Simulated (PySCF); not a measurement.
# FeH6S6 (-3): ligand-field states

Aim: compute the ligand-field states of FeH6S6 (-3).

Computed with PySCF 2.14.0 and routines of our own; the level stands in each step. Atoms count from 0.

### 1 The system as given

13 atoms, charge -3, states of the metal's open shell are computed; geometry from: model geometry, bond lengths from ionic radii.

### 2 Ligand-field states: state-averaged CASSCF in water

The job: settings as JSON, then the geometry in Å.

```
{"job": {"kind": "lf", "basis": {"metal": "x2c-TZVPall", "ligand": "x2c-SVPall"}, "nevpt": true, "solvent": "water"}, "charge": -3, "metal": "Fe", "open_shell": "d5"}
Fe     0.000000     0.000000     0.000000
S      0.000000     0.000000     2.385000
H      1.320000     0.000000     2.635000
S      0.000000     0.000000    -2.385000
H     -1.320000     0.000000    -2.635000
S      2.385000     0.000000     0.000000
H      2.635000     1.320000     0.000000
S     -2.385000     0.000000     0.000000
H     -2.635000    -1.320000     0.000000
S      0.000000     2.385000     0.000000
H      0.000000     2.635000     1.320000
S     -0.000000    -2.385000     0.000000
H     -0.000000    -2.635000    -1.320000
```

Method: state-averaged CASSCF of the metal d shell, SC-NEVPT2 on the averaged canonical orbitals, state-interaction spin-orbit coupling.

Command:

```console
OMP_NUM_THREADS=1 python lf_run.py task.json out
```

The driver reads the jobs from task.json and runs them one after another.

Standard output:

```text
basis functions 186, electrons 131, active (5e, 5o)
stage 1: DIIS on the effective Fock matrix, level shift 0.30
cycle   1  E = -3655.2204292507  dE = -3.655e+03  max|g| = 4.183e+00
cycle   2  E = -3661.3946780862  dE = -6.174e+00  max|g| = 2.162e+00
cycle   3  E = -3660.3459302843  dE =  1.049e+00  max|g| = 2.698e+00
cycle   4  E = -3662.2815840555  dE = -1.936e+00  max|g| = 1.540e+00
cycle   5  E = -3664.7943417829  dE = -2.513e+00  max|g| = 5.517e-01
cycle   6  E = -3665.5389696767  dE = -7.446e-01  max|g| = 1.824e-01
cycle   7  E = -3665.6192147189  dE = -8.025e-02  max|g| = 1.027e-01
cycle   8  E = -3665.6534111544  dE = -3.420e-02  max|g| = 8.561e-02
cycle   9  E = -3665.6623548684  dE = -8.944e-03  max|g| = 3.391e-02
cycle  10  E = -3665.6687839592  dE = -6.429e-03  max|g| = 2.977e-02
cycle  11  E = -3665.6702463743  dE = -1.462e-03  max|g| = 1.669e-02
...
cycle  46  E = -3665.8609886370  dE = -6.907e-03  max|g| = 6.037e-02
cycle  47  E = -3665.8704774338  dE = -9.489e-03  max|g| = 8.785e-03
cycle  48  E = -3665.8709155374  dE = -4.381e-04  max|g| = 6.363e-03
cycle  49  E = -3665.8710130766  dE = -9.754e-05  max|g| = 1.737e-03
cycle  50  E = -3665.8710218388  dE = -8.762e-06  max|g| = 5.239e-04
cycle  51  E = -3665.8710230338  dE = -1.195e-06  max|g| = 3.236e-04
cycle  52  E = -3665.8710231682  dE = -1.344e-07  max|g| = 1.753e-04
cycle  53  E = -3665.8710231993  dE = -3.105e-08  max|g| = 8.725e-05
cycle  54  E = -3665.8710232076  dE = -8.331e-09  max|g| = 3.134e-05
cycle  55  E = -3665.8710232092  dE = -1.584e-09  max|g| = 1.711e-05
cycle  56  E = -3665.8710232095  dE = -3.711e-10  max|g| = 3.806e-06
converged average energy = -3665.8710232095

 mult deg   label        CASSCF/cm-1   NEVPT2/cm-1
   6   1   6Ag                 0.0           0.0
   2   2   2Eg             27397.4        3550.0
   2   1   2Ag             27414.1        3773.0
   4   2   4Eg             20406.3        8243.3
   4   1   4Ag             20400.5        8267.2
   4   1   4Ag             26270.3       15499.6
   4   2   4Eg             26397.8       15684.4
   2   2   2Eg             34042.9       21801.4
   2   1   2Ag             34022.7       21804.8
   2   1   2Ag             35272.1       23025.7
   2   1   2Ag             37084.4       25129.5
   2   2   2Eg             37143.3       25238.0
   4   1   4Ag             28896.8       26090.7
   4   2   4Eg             29498.3       26446.8
   2   2   2Eg             39409.7       28396.5
   4   2   4Eg             35923.4       30315.8
   4   1   4Ag             36027.4       30476.5
   2   2   2Eg             44763.6       31920.5
   2   1   2Ag             44872.5       32036.9
   4   2   4Eg             37114.3       32461.9
   2   1   2Ag             48048.5       35661.3
   2   2   2Eg             48163.1       35993.5
   2   1   2Ag             41619.7       38130.7
   4   1   4Ag             46231.8       38172.5
   2   2   2Eg             45771.1       38626.8
   2   1   2Ag             45133.4       39703.5
   2   2   2Eg             45138.0       39726.9
   2   1   2Ag             51377.0       40040.6
   4   1   4Ag             44287.1       43876.4
   4   2   4Eg             44494.5       44415.6
   2   2   2Eg             52147.6       44995.9
   2   2   2Eg             51944.9       45820.2
   2   1   2Ag             51975.3       45957.2
   2   1   2Ag             55076.8       46257.3
   2   2   2Eg             54902.8       46339.0
   2   2   2Eg             54945.2       48069.8
   2   1   2Ag             54821.9       48553.7
   2   1   2Ag             54284.6       48992.9
   4   2   4Eg             54898.7       50442.3
   4   1   4Ag             55010.9       50780.4
   2   1   2Ag             61989.9       54830.7
   2   1   2Ag             61932.7       54938.8
   2   2   2Eg             60739.5       55644.9
   4   2   4Eg             58478.7       57673.7
   4   1   4Ag             58510.1       57693.0
   2   2   2Eg             63316.4       59333.4
   2   2   2Eg             61921.3       59571.1
   2   1   2Ag             62050.5       59823.6
   2   1   2Ag             63306.5       60156.9
   2   2   2Eg             62051.3       60873.2
   2   2   2Eg             78248.5       63508.5
   2   1   2Ag             65180.1       63787.8
   2   1   2Ag             76589.4       68562.2
   2   2   2Eg             75607.4       68763.7
   2   2   2Eg             76666.1       68795.2
   2   2   2Eg             81304.6       71155.0
   2   1   2Ag             81461.8       71438.3
   2   1   2Ag             73066.8       74691.8
   2   2   2Eg             73417.3       75296.0
   2   1   2Ag             84787.9       76723.3

spin-orbit levels / cm-1
      0.00  x2  6Ag 0.99
      0.44  x4  6Ag 1.00
   3090.39  x2  2Eg 0.77 2Ag 0.22
   3777.13  x2  2Eg 0.99
   3930.62  x2  2Ag 0.77 2Eg 0.22
   8272.15  x2  4Eg 0.92 4Ag 0.07
   8279.90  x2  4Eg 0.70 4Ag 0.29
   8325.50  x2  4Eg 0.98
   8338.90  x2  4Ag 0.70 4Eg 0.29
   8341.70  x2  4Eg 0.57 4Ag 0.41
   8389.12  x2  4Eg 0.50 4Ag 0.50
  15515.26  x2  4Ag 0.93 4Eg 0.07
  15528.29  x2  4Ag 0.97
  15682.09  x2  4Eg 0.97
  15710.76  x2  4Eg 0.95 4Ag 0.04
  15732.97  x2  4Eg 0.97
  15752.00  x2  4Eg 1.00
  21680.40  x2  2Eg 0.99
  21689.44  x2  2Ag 0.66 2Eg 0.33
  22022.59  x2  2Eg 0.66 2Ag 0.33
  23060.42  x2  2Ag 0.99
  25097.17  x2  2Ag 0.79 2Eg 0.15 4Eg 0.05
  25207.14  x2  2Eg 0.79 2Ag 0.16 4Eg 0.04
  25248.85  x2  2Eg 0.96 4Eg 0.03
  26144.32  x2  4Ag 0.99
  26146.18  x2  4Ag 0.99
  26502.41  x2  4Eg 0.99
  26533.82  x2  4Eg 0.96
  26535.27  x2  4Eg 0.96 2Eg 0.04
```

Wall time 44 s (1 thread of Arm Neoverse V1, shared host); peak memory 0.52 GiB.

Warnings kept with the result: strongly covalent, metal-shell active space is small for this complex.

In short:

```tsv
quantity	value
spin-orbit constant ζ	405 cm⁻¹
```

Powder susceptibility:

```tsv
T (K)	χT (cm³ K/mol)	μ(eff)
2	4.359	5.90
5	4.373	5.91
10	4.375	5.92
20	4.375	5.92
30	4.375	5.92
50	4.375	5.92
75	4.375	5.92
100	4.376	5.92
150	4.376	5.92
200	4.376	5.92
250	4.376	5.92
300	4.376	5.92
```

Orbitals, density, ELF and potential are computed afterwards from the orbital file.

The spin density lies nearest to Fe0 89 %.

### 3 Ligand-field states: state-averaged CASSCF (bond length × 0.92) in water

The job: settings as JSON, then the geometry in Å.

```
{"job": {"kind": "lf", "basis": {"metal": "x2c-TZVPall", "ligand": "x2c-SVPall"}, "nevpt": true, "solvent": "water", "reuse": true}, "charge": -3, "metal": "Fe", "open_shell": "d5"}
Fe     0.000000     0.000000     0.000000
S      0.000000     0.000000     2.194200
H      1.320000     0.000000     2.444200
S      0.000000     0.000000    -2.194200
H     -1.320000     0.000000    -2.444200
S      2.194200     0.000000     0.000000
H      2.444200     1.320000     0.000000
S     -2.194200     0.000000     0.000000
H     -2.444200    -1.320000     0.000000
S      0.000000     2.194200     0.000000
H      0.000000     2.444200     1.320000
S     -0.000000    -2.194200     0.000000
H     -0.000000    -2.444200    -1.320000
```

Method: state-averaged CASSCF of the metal d shell, SC-NEVPT2 on the averaged canonical orbitals, state-interaction spin-orbit coupling.

Standard output:

```text
basis functions 186, electrons 131, active (5e, 5o)
start from the orbitals of the previous structure
stage 1: DIIS on the effective Fock matrix, level shift 0.30
cycle   1  E = -3657.3581934027  dE = -3.657e+03  max|g| = 4.840e+00
cycle   2  E = -3663.8324693241  dE = -6.474e+00  max|g| = 1.044e+00
cycle   3  E = -3664.6022285370  dE = -7.698e-01  max|g| = 1.490e+00
cycle   4  E = -3665.5530088746  dE = -9.508e-01  max|g| = 2.290e-01
cycle   5  E = -3665.6618589219  dE = -1.089e-01  max|g| = 1.909e-01
cycle   6  E = -3665.6360063936  dE =  2.585e-02  max|g| = 1.998e-01
cycle   7  E = -3665.5215186922  dE =  1.145e-01  max|g| = 1.328e-01
cycle   8  E = -3665.4764397191  dE =  4.508e-02  max|g| = 1.462e-01
cycle   9  E = -3665.5144919995  dE = -3.805e-02  max|g| = 1.873e-01
cycle  10  E = -3665.5713308564  dE = -5.684e-02  max|g| = 3.282e-01
cycle  11  E = -3665.6184917403  dE = -4.716e-02  max|g| = 2.922e-01
cycle  12  E = -3665.6205427171  dE = -2.051e-03  max|g| = 2.973e-01
cycle  13  E = -3665.5959291376  dE =  2.461e-02  max|g| = 3.018e-01
cycle  14  E = -3665.5762646446  dE =  1.966e-02  max|g| = 2.849e-01
cycle  15  E = -3665.5056335082  dE =  7.063e-02  max|g| = 3.767e-01
stage 2: quasi-Newton rotations from the point of smallest gradient
cycle  17  E = -3665.7004246756  dE = -1.789e-01  max|g| = 5.996e-02
cycle  19  E = -3665.7105752789  dE = -1.015e-02  max|g| = 3.399e-02
cycle  20  E = -3665.7135469638  dE = -2.972e-03  max|g| = 2.076e-02
cycle  21  E = -3665.7138797118  dE = -3.327e-04  max|g| = 6.436e-03
cycle  22  E = -3665.7139252754  dE = -4.556e-05  max|g| = 1.815e-03
cycle  23  E = -3665.7139320986  dE = -6.823e-06  max|g| = 4.023e-04
cycle  24  E = -3665.7139328504  dE = -7.518e-07  max|g| = 1.428e-04
cycle  25  E = -3665.7139329587  dE = -1.083e-07  max|g| = 5.690e-05
cycle  26  E = -3665.7139329722  dE = -1.345e-08  max|g| = 1.775e-05
cycle  27  E = -3665.7139329735  dE = -1.321e-09  max|g| = 8.134e-06
converged average energy = -3665.7139329735

 mult deg   label        CASSCF/cm-1   NEVPT2/cm-1
   2   2   2Eg                 0.0           0.0
   2   1   2Ag               -41.5         223.4
   4   2   4Eg              -538.3       14688.5
   4   1   4Ag              -566.6       14703.8
   6   1   6Ag            -12364.1       17112.9
   4   1   4Ag              6012.1       20844.1
   4   2   4Eg              6150.9       20982.5
   2   1   2Ag             12029.4       26923.1
   2   2   2Eg             12075.5       26933.3
   2   1   2Ag             13651.6       28447.7
   2   1   2Ag             15730.0       30432.2
   2   2   2Eg             15760.8       30517.1
   2   2   2Eg             18329.3       32920.8
   2   2   2Eg             23547.8       37256.5
   2   1   2Ag             23668.7       37392.5
   2   2   2Eg             25887.3       38858.0
   2   1   2Ag             25787.8       39442.1
   4   1   4Ag             14072.3       40724.1
   4   2   4Eg             14874.9       41106.8
   4   2   4Eg             20671.8       45710.2
   4   1   4Ag             20777.7       45826.4
   2   1   2Ag             31107.8       46292.9
   4   2   4Eg             22097.8       46931.5
   2   1   2Ag             25436.3       48767.4
   2   2   2Eg             28628.6       50282.5
   4   1   4Ag             30040.1       51316.9
   2   2   2Eg             30087.0       53989.7
   2   1   2Ag             30061.3       54005.6
   2   2   2Eg             35318.1       57165.2
   4   1   4Ag             32516.2       58339.7
   4   2   4Eg             32788.4       58782.3
   2   2   2Eg             35945.5       59252.5
   2   1   2Ag             35961.7       59277.7
   2   2   2Eg             37874.6       60134.5
   2   1   2Ag             38045.8       60347.0
   2   2   2Eg             38829.6       61441.9
   2   1   2Ag             38771.7       61531.8
   2   1   2Ag             38475.7       61555.9
   2   1   2Ag             43538.2       62543.1
   2   2   2Eg             45372.5       66723.8
   2   1   2Ag             47954.3       71196.0
   2   2   2Eg             58032.9       71406.1
   2   2   2Eg             48231.2       71581.4
   4   2   4Eg             43091.8       72157.7
   4   1   4Ag             43279.4       72441.5
   2   2   2Eg             48975.5       73785.9
   2   1   2Ag             49090.6       74066.9
   4   2   4Eg             49271.6       79248.1
   4   1   4Ag             49309.7       79266.0
   2   2   2Eg             52748.0       83135.8
   2   1   2Ag             52971.2       83376.6
   2   1   2Ag             55588.6       85740.2
   2   1   2Ag             62475.2       85755.5
   2   1   2Ag             65631.3       85758.3
   2   2   2Eg             65349.5       85765.7
   2   2   2Eg             62653.6       86053.1
   2   2   2Eg             63867.8       90038.9
   2   1   2Ag             71594.3       92052.3
   2   2   2Eg             71695.7       92452.5
   2   1   2Ag             65486.8       94009.8

spin-orbit levels / cm-1
      0.00  x2  2Eg 0.78 2Ag 0.22
    665.37  x2  2Eg 1.00
    821.86  x2  2Ag 0.78 2Eg 0.22
  14948.17  x2  4Eg 0.86 4Ag 0.10 6Ag 0.04
  14954.39  x2  4Eg 0.60 4Ag 0.36 6Ag 0.04
  14978.66  x2  4Eg 0.51 4Ag 0.44 6Ag 0.04
  15173.77  x2  4Eg 0.92 4Ag 0.08
  15177.27  x2  4Ag 0.63 4Eg 0.37
  15248.02  x2  4Eg 0.65 4Ag 0.35
  17665.79  x4  6Ag 0.96
  17666.84  x2  6Ag 0.96
  21279.29  x2  4Ag 0.98
  21285.37  x2  4Ag 0.99
  21406.32  x2  4Eg 1.00
  21419.00  x2  4Eg 0.99
  21429.88  x2  4Eg 0.99
  21437.83  x2  4Eg 0.99
  27248.87  x2  2Ag 0.68 2Eg 0.31
  27249.83  x2  2Eg 1.00
  27564.82  x2  2Eg 0.69 2Ag 0.31
  28892.84  x2  2Ag 1.00
  30851.10  x2  2Ag 0.74 2Eg 0.25
  30954.74  x2  2Eg 0.74 2Ag 0.25
  30994.71  x2  2Eg 1.00
  33365.86  x2  2Eg 1.00
  33371.79  x2  2Eg 1.00
  37617.96  x2  2Eg 0.98
  37671.84  x2  2Eg 0.71 2Ag 0.28
  37850.20  x2  2Ag 0.71 2Eg 0.28
```

Wall time 24 s (1 thread of Arm Neoverse V1, shared host); peak memory 0.59 GiB.

Warnings kept with the result: strongly covalent, metal-shell active space is small for this complex.

Key values:

```tsv
quantity	value
spin-orbit constant ζ	386 cm⁻¹
```

Powder susceptibility:

```tsv
T (K)	χT (cm³ K/mol)	μ(eff)
2	0.510	2.02
20	0.540	2.08
100	0.670	2.31
300	0.929	2.73
```

### 4 Ligand-field states: state-averaged CASSCF (bond length × 0.95) in water

The job: settings as JSON, then the geometry in Å.

```
{"job": {"kind": "lf", "basis": {"metal": "x2c-TZVPall", "ligand": "x2c-SVPall"}, "nevpt": true, "solvent": "water", "reuse": true}, "charge": -3, "metal": "Fe", "open_shell": "d5"}
Fe     0.000000     0.000000     0.000000
S      0.000000     0.000000     2.265700
H      1.320000     0.000000     2.515700
S      0.000000     0.000000    -2.265700
H     -1.320000     0.000000    -2.515700
S      2.265700     0.000000     0.000000
H      2.515700     1.320000     0.000000
S     -2.265700     0.000000     0.000000
H     -2.515700    -1.320000     0.000000
S      0.000000     2.265700     0.000000
H      0.000000     2.515700     1.320000
S     -0.000000    -2.265700     0.000000
H     -0.000000    -2.515700    -1.320000
```

Method: state-averaged CASSCF of the metal d shell, SC-NEVPT2 on the averaged canonical orbitals, state-interaction spin-orbit coupling.

Standard output:

```text
basis functions 186, electrons 131, active (5e, 5o)
start from the orbitals of the previous structure
stage 1: DIIS on the effective Fock matrix, level shift 0.30
cycle   1  E = -3663.8642297276  dE = -3.664e+03  max|g| = 2.361e+00
cycle   2  E = -3665.6657383024  dE = -1.802e+00  max|g| = 3.340e-01
cycle   3  E = -3665.3094857263  dE =  3.563e-01  max|g| = 5.883e-01
cycle   4  E = -3665.3471113474  dE = -3.763e-02  max|g| = 6.055e-01
cycle   5  E = -3665.1000575044  dE =  2.471e-01  max|g| = 7.080e-01
cycle   6  E = -3664.5343264967  dE =  5.657e-01  max|g| = 8.987e-01
cycle   7  E = -3665.4857058253  dE = -9.514e-01  max|g| = 3.677e-01
cycle   8  E = -3665.6847938411  dE = -1.991e-01  max|g| = 2.599e-01
cycle   9  E = -3665.7122157121  dE = -2.742e-02  max|g| = 2.661e-01
cycle  10  E = -3665.7472785960  dE = -3.506e-02  max|g| = 1.991e-01
cycle  11  E = -3665.7539247435  dE = -6.646e-03  max|g| = 1.463e-01
cycle  12  E = -3665.7541290983  dE = -2.044e-04  max|g| = 1.399e-01
cycle  13  E = -3665.6954464499  dE =  5.868e-02  max|g| = 2.047e-01
cycle  14  E = -3664.9937216646  dE =  7.017e-01  max|g| = 7.379e-01
cycle  15  E = -3663.1907269307  dE =  1.803e+00  max|g| = 1.372e+00
stage 2: quasi-Newton rotations from the point of smallest gradient
cycle  18  E = -3665.7778322235  dE = -2.370e-02  max|g| = 6.066e-02
cycle  19  E = -3665.7886880989  dE = -1.086e-02  max|g| = 3.337e-02
cycle  20  E = -3665.7909822995  dE = -2.294e-03  max|g| = 4.096e-03
cycle  21  E = -3665.7911247738  dE = -1.425e-04  max|g| = 1.221e-03
cycle  22  E = -3665.7911464084  dE = -2.163e-05  max|g| = 3.662e-04
cycle  23  E = -3665.7911472547  dE = -8.463e-07  max|g| = 1.277e-04
cycle  24  E = -3665.7911473409  dE = -8.622e-08  max|g| = 6.619e-05
cycle  25  E = -3665.7911473463  dE = -5.326e-09  max|g| = 9.982e-06
converged average energy = -3665.7911473463

 mult deg   label        CASSCF/cm-1   NEVPT2/cm-1
   2   2   2Eg                 0.0           0.0
   2   1   2Ag               -11.8         216.7
   6   1   6Ag            -19012.7        8033.2
   4   2   4Eg             -3399.3       10280.8
   4   1   4Ag             -3416.6       10298.9
   4   1   4Ag              2991.4       16876.0
   4   2   4Eg              3126.1       17025.2
   2   1   2Ag              9654.2       23089.7
   2   2   2Eg              9688.3       23095.7
   2   1   2Ag             11113.7       24485.9
   2   1   2Ag             13109.8       26525.4
   2   2   2Eg             13153.9       26617.9
   2   2   2Eg             15656.5       29256.7
   4   1   4Ag              8519.2       32742.4
   4   2   4Eg              9235.1       33118.0
   2   2   2Eg             20901.3       33378.7
   2   1   2Ag             21016.5       33524.2
   4   2   4Eg             15222.5       37450.4
   4   1   4Ag             15328.3       37579.1
   2   1   2Ag             23107.9       37892.1
   2   2   2Eg             23190.9       38387.1
   4   2   4Eg             16633.5       39025.5
   2   1   2Ag             28093.6       41662.6
   2   1   2Ag             20583.1       43510.2
   2   2   2Eg             25265.7       43790.1
   2   1   2Ag             25203.6       43993.1
   2   2   2Eg             24122.2       44058.3
   4   1   4Ag             25058.4       44110.1
   2   2   2Eg             30644.9       50228.6
   4   1   4Ag             26019.2       50808.0
   4   2   4Eg             26247.1       51447.2
   2   2   2Eg             30927.1       51823.1
   2   1   2Ag             30930.6       51887.6
   2   2   2Eg             33186.5       52430.7
   2   1   2Ag             33363.1       52769.6
   2   2   2Eg             33870.6       54190.7
   2   1   2Ag             33795.5       54283.2
   2   1   2Ag             33441.5       54357.6
   2   1   2Ag             39444.6       55291.5
   2   2   2Eg             40315.3       60471.7
   4   2   4Eg             35841.8       60607.5
   4   1   4Ag             36013.1       60966.8
   2   1   2Ag             42458.6       64046.7
   2   2   2Eg             42723.3       64509.2
   2   2   2Eg             42821.8       66381.4
   2   2   2Eg             54744.0       66526.0
   2   1   2Ag             42900.9       66674.4
   4   2   4Eg             41195.6       68273.3
   4   1   4Ag             41231.6       68293.8
   2   2   2Eg             44965.2       72429.8
   2   1   2Ag             45191.6       72687.7
   2   1   2Ag             47648.0       74654.4
   2   2   2Eg             56546.6       77120.7
   2   2   2Eg             60320.2       77442.7
   2   1   2Ag             60512.6       77708.6
   2   1   2Ag             56348.2       77833.0
   2   2   2Eg             56936.8       78720.5
   2   1   2Ag             57208.0       83319.4
   2   1   2Ag             65456.6       84221.5
   2   2   2Eg             65486.5       84573.9

spin-orbit levels / cm-1
      0.00  x2  2Eg 0.78 2Ag 0.22
    678.32  x2  2Eg 1.00
    828.94  x2  2Ag 0.78 2Eg 0.22
   8365.26  x2  6Ag 0.95 4Eg 0.05
   8365.83  x2  6Ag 0.95 4Eg 0.03
   8367.72  x2  6Ag 0.95
  10778.33  x2  4Eg 0.99
  10784.08  x2  4Eg 0.61 4Ag 0.39
  10812.30  x2  4Eg 0.84 4Ag 0.11 6Ag 0.05
  10818.26  x2  4Ag 0.59 4Eg 0.36 6Ag 0.05
  10840.71  x2  4Eg 0.74 4Ag 0.21 6Ag 0.04
  10857.07  x2  4Ag 0.64 4Eg 0.35
  17330.51  x2  4Ag 1.00
  17335.33  x2  4Ag 1.00
  17476.40  x2  4Eg 1.00
  17480.06  x2  4Eg 1.00
  17484.44  x2  4Eg 1.00
  17487.90  x2  4Eg 1.00
  23422.18  x2  2Eg 0.99
  23424.38  x2  2Ag 0.68 2Eg 0.32
  23747.81  x2  2Eg 0.68 2Ag 0.32
  24948.76  x2  2Ag 1.00
  26962.97  x2  2Ag 0.80 2Eg 0.19
  27064.31  x2  2Eg 0.80 2Ag 0.19
  27103.68  x2  2Eg 0.99
  29716.46  x2  2Eg 1.00
  29722.58  x2  2Eg 1.00
  33153.22  x2  4Ag 0.90 2Eg 0.09
  33155.08  x2  4Ag 0.91 2Ag 0.05 2Eg 0.03
  33561.79  x2  4Eg 0.92 2Eg 0.07
```

It took 24 s on 1 thread of Arm Neoverse V1, shared host; peak memory 0.61 GiB.

Warnings kept with the result: strongly covalent, metal-shell active space is small for this complex.

In short:

```tsv
quantity	value
spin-orbit constant ζ	395 cm⁻¹
```

Powder susceptibility:

```tsv
T (K)	χT (cm³ K/mol)	μ(eff)
2	0.539	2.08
20	0.569	2.13
100	0.704	2.37
300	0.974	2.79
```

(Continued in part 2 of 3.)
